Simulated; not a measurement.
## C3H5O, SMILES C[CH]C=O: an atomisation energy, step by step

Program: the Python package of the program (0.2.0).

The cells in order, each with its output:

In [1]:
```python
from collections import Counter

import dft as az


def energy(molecule, charge=0, unpaired=0):
    calc = molecule.calculation().basis(gaussian='pcseg-2').functional('HF').accuracy('high')
    if charge:
        calc = calc.charge(charge)
    if unpaired:
        calc = calc.spin('collinear', total=unpaired)
    report = calc.run().report
    if report['published_state_doubts']:
        print('  doubts:', report['published_state_doubts'])
    return report['free_energy_ev']
```

In [2]:
```python
geometry = (
    az.Crystal.molecule()
    .atom('C', [-1.1204, 0.0776, -0.015])
    .atom('C', [0.1797, -0.6398, -0.3538])
    .atom('C', [1.3683, 0.2391, -0.119])
    .atom('O', [1.6625, 0.5966, 1.0106])
    .atom('H', [-1.218, 0.9999, -0.6261])
    .atom('H', [-1.977, -0.5905, -0.2416])
    .atom('H', [-1.1478, 0.3426, 1.0636])
    .atom('H', [0.2724, -1.5742, 0.24])
    .atom('H', [1.9804, 0.5488, -0.9588])
)
```

In [3]:
```python
# unpaired electrons of the ground-state atoms
unpaired = {'C': 2, 'O': 2, 'H': 1}
counts = Counter(site.symbol for site in geometry.cartesian_sites)
atom_energy = {s: energy(az.Crystal.molecule().atom(s, (0, 0, 0)), 0, unpaired[s]) for s in counts}
whole = energy(geometry, 0, 1)
for s, e in atom_energy.items():
    print(f'{s:2s} x{counts[s]}  {e:14.5f} eV')
print(f'C3H5O: {whole:.5f} eV')
split = sum(counts[s] * e for s, e in atom_energy.items()) - whole
print(f'atomisation energy (no zero-point term): {96.485332 * split:.1f} kJ/mol, {split / sum(counts.values()):.3f} eV an atom')
```
```text
C  x3     -1025.57196 eV
O  x1     -2035.71315 eV
H  x5       -13.60238 eV
C3H5O: -5207.52400 eV
atomisation energy (no zero-point term): 2613.1 kJ/mol, 3.009 eV an atom
```

2613.1 kJ/mol from the electronic energies, without the zero-point term.

The settings weren't tested for convergence. The geometry is a force-field or estimated start, not a minimum of this method, and the basis set is short of its limit. All parts are taken at fixed geometry, without zero-point energy. Hartree-Fock leaves correlation out, so bond, atomisation and ionisation energies come out well too low. It ran for 39 s on 1 thread of Arm Neoverse V1, with other jobs on the host, peak memory 1 GiB.
